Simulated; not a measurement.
# TlCl: the cost of one run

Computed with an electronic-structure code (DFT PBE+D3(BJ), scalar-relativistic, plane waves, PAW, unless a step's input says otherwise).

3 further runs of the same task are left out: 3 set aside as unsound or not needed.

## 1. The starting structure

The structure is cubic, space group Fm-3m (No. 225). The conventional cell has a = 6.464 Å, b = 6.464 Å, c = 6.464 Å, α = 90.00°, β = 90.00°, γ = 90.00°. Tl (site symmetry m-3m) is surrounded by 6 Cl at 3.23 Å. Around Cl (site symmetry m-3m) lie 6 Tl at 3.23 Å.

Structure file:

```
Tl Cl
1.0
     0.00000   -3.23206   -3.23206
    -3.23206    0.00000   -3.23206
     3.23206    3.23206   -6.46412
Tl Cl
2 2
Direct
  0.00000 0.00000 0.00000
  0.50000 0.50000 0.50000
  0.75000 0.75000 0.75000
  0.25000 0.25000 0.25000
```

It goes back to an entry of the Materials Project, which need not be the stable form.

It is built from the cell relaxed beforehand with the same method (33.76 Å³/atom).

## 2. The reference: the undisturbed cell on the scan's mesh

Contents of input.yaml:

```yaml
crystal:
  lattice:
    - [0.0, -3.2320587992, -3.2320587992]
    - [-3.2320587992, 0.0, -3.2320587992]
    - [3.2320587992, 3.2320587992, -6.4641175983]
  atoms:
    - { symbol: Tl, position: [0.0, 0.0, 0.0] }
    - { symbol: Tl, position: [0.5, 0.5, 0.5] }
    - { symbol: Cl, position: [0.75, 0.75, 0.75] }
    - { symbol: Cl, position: [0.25, 0.25, 0.25] }
basis:
  ecutwfc: 420
kpoints:
  mp_grid: { grid: [6, 6, 6] }
hamiltonian:
  xc: pbe
  dispersion: d3bj
scf:
  occupations: { method: gaussian, width: 0.05 }
output:
  forces: true
  stress: true
  eigenvalues: true
```

Command:

```bash
$ dft run input.yaml --threads 1 --pin off --max-ram 2560MiB --backend cpu --events-out ev --progress --plain --runs-dir out
```

What time and memory should one allow on 1 thread of Arm Neoverse V1, shared host?

About 5.2 s, with a peak of 0.39 GiB.
